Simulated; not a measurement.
# Monolayer Hf2CO2 (M2XT2-fcc type, a generated structure): relaxation and tunnelling images

The task: relax monolayer Hf2CO2 (M2XT2-fcc type, a generated structure) and compute the vacuum tail of its states by energy, as an STM tip samples it.

Method: DFT PBE+D3(BJ), scalar-relativistic, plane waves, PAW.

### 1 Starting point

It takes space group P-3m1 (No. 164, trigonal). The conventional cell has a = 3.316 Å, b = 3.316 Å, c = 22.114 Å, α = 90.00°, β = 90.00°, γ = 120.00°. Hf (site symmetry 3m) has 3 O at 2.27 Å and 3 C at 2.34 Å as nearest neighbours. C (site symmetry -3m) has 6 Hf at 2.34 Å as nearest neighbours. O (site symmetry 3m) is surrounded by 3 Hf at 2.27 Å.

As a file:

```cif
data_structure
_symmetry_space_group_name_H-M 'P 1'
_symmetry_Int_Tables_number 1
_cell_length_a 3.3157
_cell_length_b 3.3157
_cell_length_c 22.1139
_cell_angle_alpha 90.000
_cell_angle_beta 90.000
_cell_angle_gamma 120.000
_cell_volume 210.55
loop_
_atom_site_label
_atom_site_type_symbol
_atom_site_fract_x
_atom_site_fract_y
_atom_site_fract_z
_atom_site_occupancy
Hf1 Hf 0.33333 0.66667 0.56046 1
Hf2 Hf 0.66667 0.33333 0.43954 1
C1 C 0.00000 0.00000 0.50000 1
O1 O 0.66667 0.33333 0.61563 1
O2 O 0.33333 0.66667 0.38437 1
```

Free-standing sheet.

### 2 Relaxing the sheet and its cell in the plane

Input file input.yaml:

```yaml
crystal:
  lattice:
    - [3.3157, 0.0, 0.0]
    - [-1.65785, 2.87148043, 0.0]
    - [0.0, 0.0, 22.1139249712]
  atoms:
    - { symbol: Hf, position: [0.33333333, 0.66666667, 0.5604602192] }
    - { symbol: Hf, position: [0.66666667, 0.33333333, 0.4395397808] }
    - { symbol: C, position: [0.0, 0.0, 0.5] }
    - { symbol: O, position: [0.66666667, 0.33333333, 0.6156268048] }
    - { symbol: O, position: [0.33333333, 0.66666667, 0.3843731952] }
basis:
  ecutwfc: 420.0
  fft_grid_basis: typed
kpoints:
  mp_grid: { grid: [12, 12, 1] }
hamiltonian:
  xc: pbe
  dispersion: d3bj
  pseudopotentials: { kind: paw }
scf:
  occupations: { method: gaussian, width: 0.05 }
output:
  forces: true
  eigenvalues: true
  stress: true
efield:
  axis: 3
  dipole_correction: true
  ramp_width: 0.04
relax:
  adjacent_minimum: "off"
  f_tol: 0.02
  max_steps: 60
  cell: { fix: [c, alpha, beta], stress_tol: 0.05 }
```

Launch:

```console
$ dft run input.yaml --threads 1 --pin off --max-ram 2211MiB --backend cpu --events-out ev --progress --plain --runs-dir out
```

Log (excerpt; [...] marks lines left out):

```text
Warning: RAYON_NUM_THREADS=1 ignored (pool sized by the plan → 1); use --threads N
[...]
Pseudopotentials: kind: paw
Pseudopotential: Hf, paw, valence charge 26, recommended cutoff 420 eV (normal), Hf.paw
Pseudopotential: C, paw, valence charge 4, recommended cutoff 420 eV (normal), C.paw
Pseudopotential: O, paw, valence charge 6, recommended cutoff 420 eV (normal), O.paw
Functional definition: PBE
[...]
Crystal: 5 atoms, lattice volume = 210.546 Å³
Basis set: ecut = 420 eV, 4165 PW (Γ), exchange–correlation on 48×48×300 points (8 copies of the dense FFT grid, shifted against one another)
Bands: 41, of which v1, the nominal top of the filled ones, is band 34 counted from 1 (33 counted from 0)
Symmetry: 6 space group operations
k-points: 19 of 144 (time reversal used)
[...]
SCF iter   1: F=—  HF=-32834.583892 eV  |F-HF|=—  |Δ(HF+E_count)|=         —  Δρ=3.37e-3  dr2=2.97e-2  ethr=1.77e-3  p=0.000 e·Å  D=1.32e-13 V/Å  ΔV_dip=-0.00 eV  dr2_dipole=1.06e-8  V_vac-E_F(+/−)=7.51/7.51 eV  ⟨swp⟩=7.7  Hψ=3343  notcnv=0  defer=5
[...]
relax step   1: F+E_penalty+E_count = -32834.58047606 eV  Δ(F+E_penalty+E_count) = +0.000e0 eV  max|allowed force component| = 3.942e0 eV/Å  Δτ_max = 0.0000 Å  P = -5.757 GPa  Ω = 210.546 Å³  fix = [c, alpha, beta]  reactions: c -6.204 GPa  (11 SCF iters, dr2 threshold 1.00e-7 eV, accepted)
[...]
Work function:   Φ+ = 4.8843 eV   Φ− = 4.8844 eV
Levels:          The Fermi level and band energies are counted from a zero that moves with the ramp; work functions are not
[...]
--- Forces (eV/Å), atoms counted from 1 ---
  atom   1  Hf     0.00000000     0.00000000    -0.00181523
  atom   2  Hf     0.00000000    -0.00000000     0.00157070
  atom   3  C     -0.00000000    -0.00000000     0.00018758
  atom   4  O      0.00000000     0.00000000     0.00072644
  atom   5  O     -0.00000000    -0.00000000    -0.00066896
[...]
--- Stress (GPa, compression-positive) ---
       -0.000426       0.000000       0.000000
        0.000000      -0.000426      -0.000000
        0.000000      -0.000000      -0.006312
  P = ⅓ Tr σ = -0.0024 GPa (-0.024 kbar)
--- Band table (eV; the first three rows and the last of 19) ---
[...]
--- Relaxed structure (6 steps of the walk, 6 accepted, 2 SCFs on fresh bases) ---
  F+E_penalty+E_count = -32835.83486745 eV   max|allowed force component| = 1.815e-3 eV/Å   (the final SCF, on the basis selected at the relaxed cell)
  cell:  # Å, volume = 203.5541 Å³
    - [3.260180674738412, -2.054627745526531e-18, -5.968651151618953e-84]
    - [-1.630090337369206, 2.8233992852505567, 4.329950185735276e-84]
    - [-3.98076737270232e-83, 1.0362961678418292e-83, 22.1139249712]
  atoms:
    - { symbol: Hf, position: [0.33333333333333326, 0.6666666666666665, 0.5622372330086984] }
    - { symbol: Hf, position: [0.6666666666666665, 0.33333333333333326, 0.4377630257653357] }
    - { symbol: C, position: [-1.9770743083088058e-22, 1.316722026223984e-33, 0.4999997329932995] }
    - { symbol: O, position: [0.6666666666666665, 0.33333333333333326, 0.6046879852591197] }
    - { symbol: O, position: [0.33333333333333326, 0.6666666666666665, 0.39531202297354673] }
```

Wall time 4.7 min (1 thread of Arm Neoverse N1, shared host); peak memory 0.47 GiB.

The steps of the relaxation:

| step | E - E(step 1) (eV/cell) | largest force component (eV/Å) |
| --- | --- | --- |
| 1 | 0.0000 | 3.9423 |
| 2 | -1.0453 | 2.2856 |
| 3 | -1.0749 | 0.8845 |
| 4 | -1.2602 | 0.0406 |
| 5 | -1.2602 | 0.0045 |
| 6 | -1.2544 | 0.0029 |
| 7 | -1.2545 | 0.0018 |
| 8 | -1.2544 | 0.0018 |

Step 1 is the start. Steps 6, 8 each repeat the geometry before them on a plane-wave basis chosen anew, so the energy can jump there without any move.

|  | before | after | change |
| --- | --- | --- | --- |
| a (Å) | 3.316 | 3.260 | -1.7 % |
| b (Å) | 3.316 | 3.260 | -1.7 % |
| γ (°) | 120.00 | 120.00 | -0.0 % |
| thickness between outer atoms (Å) | 5.114 | 4.630 | -9.5 % |

A dipole layer in the vacuum cancels the field that periodic copies would set up if the slab's two faces differ.

Read from this run: gap on the mesh 0.97 eV.

### 3 The cell for the images

Clean surface before relaxation. Its planes from the bottom up:

```
plane  atoms per cell  height over the lowest (Å)
    1               O                        0.00
    2              Hf                        0.94
    3               C                        2.32
    4              Hf                        3.69
    5               O                        4.63
```

### 4 Relaxing the atoms

Input file input.yaml:

```yaml
crystal:
  lattice:
    - [3.2601806747, 0.0, 0.0]
    - [-1.6300903374, 2.8233992853, 0.0]
    - [0.0, 0.0, 21.6301243208]
  atoms:
    - { symbol: Hf, position: [0.3333333333, 0.6666666667, 0.563629288] }
    - { symbol: Hf, position: [0.6666666667, 0.3333333333, 0.4363709681] }
    - { symbol: C, position: [0.0, 0.0, 0.4999997228] }
    - { symbol: O, position: [0.6666666667, 0.3333333333, 0.6070295356] }
    - { symbol: O, position: [0.3333333333, 0.6666666667, 0.3929704644] }
basis:
  ecutwfc: 420.0
  fft_grid_basis: typed
kpoints:
  mp_grid: { grid: [9, 9, 1] }
hamiltonian:
  xc: pbe
  dispersion: d3bj
  pseudopotentials: { kind: paw }
scf:
  occupations: { method: gaussian, width: 0.05 }
output:
  forces: true
  eigenvalues: true
efield:
  axis: 3
  dipole_correction: true
  ramp_width: 0.04
relax:
  adjacent_minimum: "off"
  f_tol: 0.04
  max_steps: 40
```

Launch:

```console
$ dft run input.yaml --threads 1 --pin off --max-ram 2211MiB --backend cpu --events-out ev --progress --plain --runs-dir out
```

Log:

```text
Warning: RAYON_NUM_THREADS=1 ignored (pool sized by the plan → 1); use --threads N
Engine: dft, aarch64-unknown-linux-gnu
[... 5 set-up lines as earlier in the session ...]
  parameter kappa = 0.804
  parameter beta = 0.06672455060314922
  exchange = pbe_x(kappa = kappa, mu = beta*pi^2/3)
  correlation = pbe_c(beta = beta)
Crystal: 5 atoms, lattice volume = 199.101 Å³
Basis set: ecut = 420 eV, 3949 PW (Γ), exchange–correlation on 48×48×300 points (8 copies of the dense FFT grid, shifted against one another)
Bands: 41, of which v1, the nominal top of the filled ones, is band 34 counted from 1 (33 counted from 0)
[... 1 set-up line as earlier in the session ...]
k-points: 12 of 81 (time reversal used)
Non-local potential: Hf, projectors of the file, l = 0: 3, l = 1: 2, l = 2: 2, l = 3: 3
Non-local potential: C, projectors of the file, l = 0: 2, l = 1: 2, l = 2: 1
Non-local potential: O, projectors of the file, l = 0: 2, l = 1: 2, l = 2: 1
PAW form: soft (Blöchl's): semilocal exchange-correlation on the pseudo side does not see the compensation charge
PAW one-centre angular grid: Hf, 590 points (default); XC on 64 Gauss nodes
PAW one-centre angular grid: C, 110 points (default); XC on 64 Gauss nodes
PAW one-centre angular grid: O, 110 points (default); XC on 64 Gauss nodes
Initial density: superposition of atomic densities (neutral atoms: chi_scale 0, normalization atom), corrected by the library's trained network
Initial wavefunctions: pseudopotential atomic-orbital guess
Functional: x = pbe(κ = 0.804, μ = 0.2195149727645171), c = pbe(β = 0.06672455060314922)
SCF iter   1: F=—  HF=-32835.835339 eV  |F-HF|=—  |Δ(HF+E_count)|=         —  Δρ=3.21e-3  dr2=3.47e-2  ethr=1.77e-3  p=0.000 e·Å  D=4.73e-6 V/Å  ΔV_dip=-0.00 eV  dr2_dipole=1.61e-7  V_vac-E_F(+/−)=5.12/5.12 eV  ⟨swp⟩=7.5  Hψ=2040  notcnv=0  defer=3
efield: sawtooth ramp at fractional position 0.9800 (placed from the atoms, in the widest stretch of the axis that holds none; the zero of the levels goes with the place), width 0.0400; the density the first Hamiltonian is built on has a dipole p = 0.000 e·Å; the dipole correction subtracts the counter field D = 4.73e-6 V/Å, which shifts the + side's vacuum level by -0.00 eV against the − side's; the planar-averaged density in the ramp window peaks in size at 5.4e-6 e/Å³
preconditioner: auto → Resta (q_TF=auto, 2.281 Å⁻¹)  ε∞=2.4  [insulator: Δε(μ)=1.068 eV  Ē_g=17.543 eV  σ=0.050 eV  W_gap=1.00  n_scr=32 (ndim 8)  ℏωp=21.1 eV  f_vac=0.676  D(μ)=0.00/eV (n_scr^D=0)  ε∞_Penn≈2.4  vacuum switching on, ρ_ref=2.2e-2 e/Å³]
SCF iter   2: F=—  HF=-32835.834976 eV  |F-HF|=—  |Δ(HF+E_count)|=   3.63e-4  Δρ=2.06e-3  dr2=8.40e-3  ethr=5.10e-5  p=0.000 e·Å  D=1.20e-4 V/Å  ΔV_dip=-0.00 eV  dr2_dipole=7.32e-7  V_vac-E_F(+/−)=4.93/4.93 eV  ⟨swp⟩=2.3  Hψ=1050  notcnv=0  defer=13
SCF iter   3: F=—  HF=-32835.834027 eV  |F-HF|=—  |Δ(HF+E_count)|=   9.49e-4  Δρ=8.97e-4  dr2=1.77e-3  ethr=1.24e-5  p=-0.000 e·Å  D=-6.67e-5 V/Å  ΔV_dip=0.00 eV  dr2_dipole=3.76e-7  V_vac-E_F(+/−)=4.94/4.94 eV  ⟨swp⟩=2.3  Hψ=867  notcnv=0  defer=13
SCF iter   4: F=—  HF=-32835.834109 eV  |F-HF|=—  |Δ(HF+E_count)|=   8.18e-5  Δρ=4.69e-4  dr2=4.06e-4  ethr=2.61e-6  p=0.000 e·Å  D=1.78e-4 V/Å  ΔV_dip=-0.00 eV  dr2_dipole=1.96e-6  V_vac-E_F(+/−)=4.90/4.90 eV  ⟨swp⟩=2.2  Hψ=657  notcnv=0  defer=13
SCF iter   5: F=—  HF=-32835.834082 eV  |F-HF|=—  |Δ(HF+E_count)|=   2.68e-5  Δρ=1.06e-4  dr2=1.95e-5  ethr=5.96e-7  p=-0.000 e·Å  D=-1.10e-4 V/Å  ΔV_dip=0.00 eV  dr2_dipole=8.58e-7  V_vac-E_F(+/−)=4.88/4.87 eV  ⟨swp⟩=2.1  Hψ=633  notcnv=0  defer=13
SCF iter   6: F=-32835.834057 eV  HF=-32835.834091 eV  |F-HF|=3.32e-5  |Δ(HF+E_count)|=   8.44e-6  Δρ=6.91e-5  dr2=2.96e-5  ethr=2.87e-8  p=0.000 e·Å  D=3.27e-4 V/Å  ΔV_dip=-0.01 eV  dr2_dipole=6.59e-6  V_vac-E_F(+/−)=4.87/4.88 eV  ⟨swp⟩=13.2  Hψ=2696  notcnv=0
SCF 1 converged in 6 iterations: F = -32835.834057 eV  dr2 = 2.96e-5
relax step   1: F+E_penalty+E_count = -32835.83405747 eV  Δ(F+E_penalty+E_count) = +0.000e0 eV  max|allowed force component| = 7.598e-3 eV/Å  Δτ_max = 0.0000 Å  (6 SCF iters, dr2 threshold 4.00e-5 eV, accepted)
Initial density: handed on by an earlier stage of this run
Initial wavefunctions: those handed on with the density
iter 1 solved again at ethr=4.36e-8 eV; its pass at ethr=3.10e-3 eV (dr2=2.97e-5 eV) is discarded
SCF iter   1: F=—  HF=-32835.834152 eV  |F-HF|=—  |Δ(HF+E_count)|=         —  Δρ=6.91e-5  dr2=2.97e-5  ethr=4.36e-8  p=0.000 e·Å  D=3.27e-4 V/Å  ΔV_dip=-0.01 eV  dr2_dipole=6.59e-6  V_vac-E_F(+/−)=4.87/4.88 eV  ⟨swp⟩=1.0  Hψ=1272  notcnv=0
efield: sawtooth ramp at fractional position 0.9800 (handed on by an earlier solve), width 0.0400; the density the first Hamiltonian is built on has a dipole p = 0.000 e·Å; the dipole correction subtracts the counter field D = 3.27e-4 V/Å, which shifts the + side's vacuum level by -0.01 eV against the − side's; the planar-averaged density in the ramp window peaks in size at 1.6e-7 e/Å³
preconditioner: auto → Resta (q_TF=auto, 2.281 Å⁻¹)  ε∞=2.4  [insulator: Δε(μ)=0.996 eV  Ē_g=17.514 eV  σ=0.050 eV  W_gap=1.00  n_scr=32 (ndim 8)  ℏωp=21.1 eV  f_vac=0.677  D(μ)=0.00/eV (n_scr^D=0)  ε∞_Penn≈2.4  vacuum switching on, ρ_ref=2.2e-2 e/Å³]
SCF iter   2: F=—  HF=-32835.834093 eV  |F-HF|=—  |Δ(HF+E_count)|=   5.91e-5  Δρ=7.28e-5  dr2=4.31e-5  ethr=4.36e-8  p=-0.000 e·Å  D=-3.96e-4 V/Å  ΔV_dip=0.01 eV  dr2_dipole=1.03e-5  V_vac-E_F(+/−)=4.88/4.87 eV  ⟨swp⟩=2.0  Hψ=701  notcnv=0
SCF iter   3: F=—  HF=-32835.834088 eV  |F-HF|=—  |Δ(HF+E_count)|=   5.34e-6  Δρ=1.72e-5  dr2=5.27e-7  ethr=4.36e-8  p=0.000 e·Å  D=2.86e-5 V/Å  ΔV_dip=-0.00 eV  dr2_dipole=3.47e-8  V_vac-E_F(+/−)=4.87/4.87 eV  ⟨swp⟩=2.0  Hψ=569  notcnv=0
SCF iter   4: F=—  HF=-32835.834088 eV  |F-HF|=—  |Δ(HF+E_count)|=   2.82e-7  Δρ=8.95e-6  dr2=2.11e-7  ethr=1.47e-10  p=-0.000 e·Å  D=-2.93e-6 V/Å  ΔV_dip=0.00 eV  dr2_dipole=4.48e-9  V_vac-E_F(+/−)=4.87/4.87 eV  ⟨swp⟩=9.4  Hψ=2760  notcnv=0
SCF iter   5: F=-32835.834088 eV  HF=-32835.834088 eV  |F-HF|=1.04e-9  |Δ(HF+E_count)|=   9.47e-8  Δρ=1.22e-6  dr2=3.05e-9  ethr=1.47e-10  p=0.000 e·Å  D=4.89e-6 V/Å  ΔV_dip=-0.00 eV  dr2_dipole=3.88e-11  V_vac-E_F(+/−)=4.87/4.87 eV  ⟨swp⟩=5.8  Hψ=2177  notcnv=0
SCF 2 converged in 5 iterations: F = -32835.834088 eV  dr2 = 3.05e-9
relax step   2: F+E_penalty+E_count = -32835.83408783 eV  Δ(F+E_penalty+E_count) = -3.036e-5 eV  max|allowed force component| = 2.745e-3 eV/Å  Δτ_max = 0.0000 Å  (5 SCF iters, accepted)
SCF converged after 5 iterations
Free energy (F): -32835.834088 eV
Harris-Foulkes:  -32835.834088 eV  (|F-HF|=1.04e-9)
Internal energy: -32835.834088 eV  (E = F + TS)
E sigma→0 (E₀):  -32835.834088 eV
Fermi energy:    2.070049 eV
Dipole field:    D = 0.000013 V/Å  (p = 0.000015 e·Å, saw-weighted, corrected)
Work function:   Φ+ = 4.8696 eV   Φ− = 4.8699 eV
Levels:          The Fermi level and band energies are counted from a zero that moves with the ramp; work functions are not
--- Per-component energies (eV) ---
  E_band       = -989.906738
  E_kinetic    = 1282.418207
  E_local      = -101403.648683  (includes V_loc(G=0)·N_el)
  E_nonlocal   = -2364.002082
  E_hartree    = 49753.389937
  E_xc         = -796.232473
  E_vxc        = -780.962659  (∫ρ·V_xc dr)
  E_paw        = -14270.038327  (= ΣΔE_a)
  E_vpaw       = 2769.515745  (= ΣTr[D̂ρ^β])
  E_aug_tail   = 0.004903  (compensation charges beyond the density's cutoff)
  E_efield     = 0.000000  (sawtooth field / dipole correction)
  E_vefield    = -0.000000  (∫n·V_field dr)
  E_ewald      = 34963.203491
  E_disp       = -0.929060  (pairwise vdW)
  E_smearing   = -0.000000  (= −TS)
  E_closure    = 0.000000  (closes the sum)
  Σ components = -32835.834088   (vs F -32835.834088, Δ=0.00e0)
--- Forces (eV/Å), atoms counted from 1 ---
  atom   1  Hf     0.00000000    -0.00000000    -0.00274758
  atom   2  Hf    -0.00000000     0.00000000     0.00252660
  atom   3  C     -0.00000000     0.00000000     0.00017408
  atom   4  O      0.00000000    -0.00000000    -0.00080401
  atom   5  O      0.00000000     0.00000000     0.00083858
  max |Σ_I F_I| component: 1.23e-5 eV/Å
--- Band table (eV; the first three rows and the last of 12) ---
  k-point 0: bands = ["-60.1711", "-60.1549", "-29.1526", "-28.8674", "-28.6549", "-28.6549", "-28.6282", "-28.6282", "-17.1332", "-17.0362", "-10.1392", "-10.0744", "-10.0671", "-10.0671", "-10.0551", "-10.0528", "-10.0528", "-10.0233", "-10.0233", "-10.0148", "-10.0118", "-10.0118", "-9.9728", "-9.9720", "-8.6482", "-4.1119", "-3.4291", "-3.4291", "-3.0655", "-3.0655", "-2.6982", "0.1801", "1.5735", "1.5735", "3.8367", "3.8367", "4.1780", "5.5075", "5.5075", "5.6798", "5.8750"]
  k-point 1: bands = ["-60.1669", "-60.1515", "-29.1289", "-28.8817", "-28.7209", "-28.7082", "-28.6745", "-28.6409", "-17.0479", "-16.9715", "-10.1268", "-10.0710", "-10.0620", "-10.0546", "-10.0527", "-10.0514", "-10.0494", "-10.0287", "-10.0245", "-10.0160", "-10.0124", "-10.0040", "-9.9798", "-9.9795", "-8.6601", "-4.0454", "-3.4245", "-3.3122", "-3.1998", "-2.9883", "-2.4893", "0.4040", "0.6447", "1.1676", "3.6449", "4.3455", "4.4637", "5.5742", "5.6300", "5.7924", "6.1421"]
  k-point 2: bands = ["-60.1561", "-60.1432", "-29.0667", "-29.0034", "-28.9210", "-28.7795", "-28.7215", "-28.6748", "-16.8597", "-16.8262", "-10.1135", "-10.0631", "-10.0514", "-10.0490", "-10.0442", "-10.0419", "-10.0407", "-10.0261", "-10.0260", "-10.0168", "-10.0073", "-9.9974", "-9.9930", "-9.9873", "-8.5824", "-4.0586", "-3.3100", "-3.0886", "-3.0463", "-2.8202", "-2.2857", "-0.7208", "0.4818", "0.6196", "3.1521", "5.0022", "5.0775", "5.7867", "5.9421", "6.2232", "6.9366"]
  k-point 11: bands = ["-60.1267", "-60.1267", "-29.1955", "-29.1954", "-29.0773", "-28.9834", "-28.8331", "-28.8330", "-16.5237", "-16.5236", "-10.0865", "-10.0573", "-10.0573", "-10.0475", "-10.0475", "-10.0444", "-10.0350", "-10.0350", "-10.0302", "-10.0160", "-10.0051", "-10.0051", "-9.9808", "-9.9807", "-7.6603", "-3.3267", "-3.3060", "-3.2250", "-3.2249", "-2.3094", "-2.3093", "-0.9165", "-0.8737", "-0.8737", "4.1747", "5.1780", "5.1781", "6.1008", "6.8154", "6.8154", "8.9379"]
--- Relaxed structure (2 steps of the walk, 2 accepted, 0 SCFs on fresh bases) ---
  F+E_penalty+E_count = -32835.83408783 eV   max|allowed force component| = 2.745e-3 eV/Å
  atoms:
    - { symbol: Hf, position: [0.33333333333333337, 0.6666666666666667, 0.5636292880000001] }
    - { symbol: Hf, position: [0.6666666666666666, 0.33333333333333337, 0.4363709681000001] }
    - { symbol: C, position: [0.0, 0.0, 0.4999997228000001] }
    - { symbol: O, position: [0.6666666666666666, 0.33333333333333337, 0.6070295356000001] }
    - { symbol: O, position: [0.33333333333333337, 0.6666666666666667, 0.3929704644000001] }
```

Wall time 33 s (1 thread of Arm Neoverse N1, shared host); peak memory 0.42 GiB.

Step by step:

| step | E - E(step 1) (eV/cell) | largest force component (eV/Å) |
| --- | --- | --- |
| 1 | 0.0000 | 0.0076 |
| 2 | 0.0000 | 0.0027 |

Step 1 is the start.

From the log: gap on the mesh 1.00 eV.

(Continued in part 2 of 2.)
